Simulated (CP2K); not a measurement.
# GFN1-xTB run of CH2AlFTe (SMILES F[CH]1[AlH][Te]1)

What is the vertical electron affinity of CH2AlFTe at GFN1-xTB? 

Program for the calculation: CP2K 2026.2.

1 further run of the same task is left out (it didn't finish).

### 1 The molecule

CH2AlFTe: 6 atoms, total charge 0, spin state singlet. SMILES: `F[CH]1[AlH][Te]1`. The shape comes from GFN2-xTB, which is rough for such elements, and wasn't checked as a minimum.

Bond lengths: F1–C2 1.375 Å, C2–Al3 1.975 Å, Al3–Te4 2.478 Å, C2–H5 1.092 Å, Al3–H6 1.540 Å. Angles: F1–C2–Al3 121.6°, C2–Al3–Te4 64.7°, F1–C2–H5 106.4°, Al3–C2–H5 131.7°, C2–Al3–H6 139.2°, Te4–Al3–H6 156.0°.

### 2 Energy and gradient at GFN1-xTB

The input, molecule.pdb:

```
HETATM    1 F    MOL A   1       0.733  -1.646  -0.518  1.00  0.00           F
HETATM    2 C    MOL A   1       0.396  -0.316  -0.603  1.00  0.00           C
HETATM    3 Al   MOL A   1      -0.183   0.707   0.984  1.00  0.00          AL
HETATM    4 Te   MOL A   1      -2.014  -0.130  -0.461  1.00  0.00          TE
HETATM    5 H    MOL A   1       0.634  -0.003  -1.622  1.00  0.00           H
HETATM    6 H    MOL A   1       0.434   1.388   2.220  1.00  0.00           H
END
```

The input, qs.inp:

```
&GLOBAL
 PROJECT qs
 RUN_TYPE ENERGY_FORCE
 PRINT_LEVEL MEDIUM
&END

&FORCE_EVAL
 METHOD QUICKSTEP
 &DFT
  &QS
   METHOD XTB
   EPS_DEFAULT 1.0E-10
   &XTB
    GFN_TYPE 1
    CHECK_ATOMIC_CHARGES F
   &END
  &END
  &POISSON
   PERIODIC NONE
   POISSON_SOLVER ANALYTIC
  &END
  ! SCF settings
  &SCF
   SCF_GUESS ATOMIC
   EPS_SCF 1.0E-07
   MAX_SCF 40
   &OT
    MINIMIZER DIIS
    PRECONDITIONER FULL_ALL
   &END
   &OUTER_SCF
    EPS_SCF 1.0E-07
    MAX_SCF 8
   &END
  &END
  &PRINT
   &MOMENTS
    PERIODIC F
    REFERENCE COM
    MAX_MOMENT 1
   &END
   &MO_CUBES
    NLUMO 1
    NHOMO -1
    WRITE_CUBE F
   &END
   &HIRSHFELD OFF
   &END
  &END
 &END
 &SUBSYS
  &CELL
   ABC 10.7 11 11.8
   PERIODIC NONE
  &END
  &TOPOLOGY
   COORD_FILE_NAME molecule.pdb
   COORD_FILE_FORMAT PDB
   CONN_FILE_FORMAT OFF
   &CENTER_COORDINATES
   &END
  &END
 &END
 &PRINT
  &FORCES ON
  &END
 &END
&END
```

Started as:

```
OMP_NUM_THREADS=1 cp2k.psmp -i qs.inp -o qs.out
```

Output:

```text
CP2K| version string:                                       CP2K version 2026.2
[...]
 GLOBAL| Method name                                                        CP2K
[...]
 GLOBAL| Run type                                                   ENERGY_FORCE
[...]
                             - Atoms:                                          6
[...]
                             - Spherical basis functions:                     30
[...]
 Number of electrons:                                                         22
[...]
     1 OT DIIS     0.15E+00    0.0     0.03999347       -13.3361638737 -1.33E+01
[...]
    10 OT DIIS     0.15E+00    0.0     0.00000009       -13.3664242494 -7.69E-12
  *** SCF run converged in    10 steps ***
[...]
 TB_DIPOLE| Moment [Debye]         -1.05459279       2.25612497       0.59141206
 TB_DIPOLE| Derivative [a.u.]       0.00000000       0.00000000       0.00000000
[...]
 ENERGY| Total FORCE_EVAL ( QS ) energy [hartree]            -13.366424249359207
 FORCES| Atomic forces [hartree/bohr]
 FORCES|   Atom     x               y               z               |f|
 FORCES|      1 -2.47991508E-03 -1.06794223E-03  2.15664966E-04   2.70868802E-03
 FORCES|      2 -2.35495749E-03  4.73927474E-03  5.36750648E-03   7.53768371E-03
 FORCES|      3 -1.18222016E-02 -8.51452453E-03 -1.31345957E-02   1.96157891E-02
 FORCES|      4  1.92370786E-02  4.86361448E-03  9.91299548E-03   2.21807894E-02
 FORCES|      5 -1.78290124E-03  9.02024528E-05 -1.85975334E-03   2.57789755E-03
 FORCES|      6 -7.97103160E-04 -1.10624917E-04 -5.01817917E-04   9.48384174E-04
 FORCES| Sum     1.01915004E-16  1.52899611E-16  1.10697042E-16
 FORCES| Total atomic force                                       2.14519916E-16
[...]
```

Wall time 1.1 s (1 thread of Intel Xeon 6975P-C (Granite Rapids), shared host); peak memory 0.19 GiB.

### 3 The doublet anion

molecule.pdb is that of step 2.

The input, calc.inp:

```
&GLOBAL
    PROJECT calc
    RUN_TYPE ENERGY_FORCE
    PRINT_LEVEL MEDIUM
&END GLOBAL
&FORCE_EVAL
    METHOD QS
    &DFT
        CHARGE -1
        MULTIPLICITY 2
        UKS T
        &QS
            METHOD XTB
            EPS_DEFAULT 1.0E-10
            &XTB
                GFN_TYPE 1
                CHECK_ATOMIC_CHARGES F
            &END XTB
        &END QS
        &POISSON
            PERIODIC NONE
            POISSON_SOLVER ANALYTIC
        &END POISSON
        &SCF
            SCF_GUESS ATOMIC
            EPS_SCF 1.0E-07
            MAX_SCF 30
            &OT
                MINIMIZER DIIS
                PRECONDITIONER FULL_SINGLE_INVERSE
            &END OT
            &OUTER_SCF
                EPS_SCF 1.0E-07
                MAX_SCF 5
            &END OUTER_SCF
        &END SCF
        &PRINT
            &MOMENTS
                PERIODIC F
                REFERENCE COM
                MAX_MOMENT 1
            &END MOMENTS
            &MO_CUBES
                NLUMO 3
                NHOMO -1
                WRITE_CUBE F
            &END MO_CUBES
            &HIRSHFELD OFF
            &END HIRSHFELD
        &END PRINT
    &END DFT
    &SUBSYS
        &CELL
            ABC 10.7 11 11.8
            PERIODIC NONE
        &END CELL
        &TOPOLOGY
            COORD_FILE_NAME molecule.pdb
            COORD_FILE_FORMAT PDB
            CONN_FILE_FORMAT OFF
            &CENTER_COORDINATES
            &END CENTER_COORDINATES
        &END TOPOLOGY
    &END SUBSYS
    &PRINT
        &FORCES ON
        &END FORCES
    &END PRINT
&END FORCE_EVAL
```

Started as:

```
OMP_NUM_THREADS=1 cp2k.psmp -i calc.inp -o calc.out
```

Output:

```text
CP2K| version string:                                       CP2K version 2026.2
[...]
 GLOBAL| Method name                                                        CP2K
[...]
 GLOBAL| Run type                                                   ENERGY_FORCE
[...]
                             - Atoms:                                          6
[...]
                             - Spherical basis functions:                     30
[...]
 Number of electrons:                                                         12
[...]
     1 OT DIIS     0.80E-01    0.0     0.02965017       -13.4837456628 -1.35E+01
[...]
    28 OT DIIS     0.80E-01    0.0     0.00000010       -13.5248194676 -2.28E-12
  *** SCF run converged in    28 steps ***
[...]
 TB_DIPOLE| Moment [Debye]         -5.05578284       0.22157931      -2.09321256
 TB_DIPOLE| Derivative [a.u.]       0.00000000       0.00000000       0.00000000
[...]
 ENERGY| Total FORCE_EVAL ( QS ) energy [hartree]            -13.524819467598245
 FORCES| Atomic forces [hartree/bohr]
 FORCES|   Atom     x               y               z               |f|
 FORCES|      1  1.48578476E-02 -2.96719276E-02 -1.83099746E-03   3.32344922E-02
 FORCES|      2  1.20011480E-02  9.08142920E-03 -7.88351929E-03   1.69896965E-02
 FORCES|      3 -2.79512572E-02  1.01714152E-03 -1.69007025E-02   3.26793682E-02
 FORCES|      4 -2.93601450E-02  1.07656763E-03 -8.93993074E-04   2.93934744E-02
 FORCES|      5  7.25776212E-03  2.29667390E-03 -7.75151661E-03   1.08644297E-02
 FORCES|      6  2.31946446E-02  1.62001154E-02  3.52607289E-02   4.52079006E-02
 FORCES| Sum    -1.31838984E-16  3.81639165E-17  1.17961196E-16
 FORCES| Total atomic force                                       1.80977474E-16
[...]
```

Wall time 1.5 s (1 thread of Intel Xeon 6975P-C (Granite Rapids), shared host); peak memory 0.19 GiB.

### 4 Results

At GFN1-xTB:

| quantity | value |
| --- | --- |
| singlet CH2AlFTe: total energy | -13.36642 Eh |
| singlet CH2AlFTe: dipole moment (from atomic charges alone) | 2.56 D |
| singlet CH2AlFTe: HOMO energy | -10.49 eV |
| singlet CH2AlFTe: dispersion energy | -4.79 kJ/mol |
| singlet CH2AlFTe: largest force on an atom | 1.141 eV/Å |
| doublet anion: total energy | -13.52482 Eh |
| doublet anion: HOMO energy (highest over α and β) | -1.39 eV |
| doublet anion: dispersion energy | -4.79 kJ/mol |
| doublet anion: largest force on an atom | 2.325 eV/Å |
| vertical electron affinity (to the doublet anion) | 4.310 eV |

At fixed nuclei the extra electron is bound by 4.31 eV (416 kJ/mol). The largest force (singlet CH2AlFTe) is 1.14 eV/Å: the shape isn't a stationary point for this species at this level. A minimal valence basis can't be trusted even for the sign of an electron affinity. No empirical shift is applied, and without it xTB methods put this difference several eV too high. The dipole (singlet CH2AlFTe) comes from point charges on the atoms alone, without atomic dipoles, so it is partial.
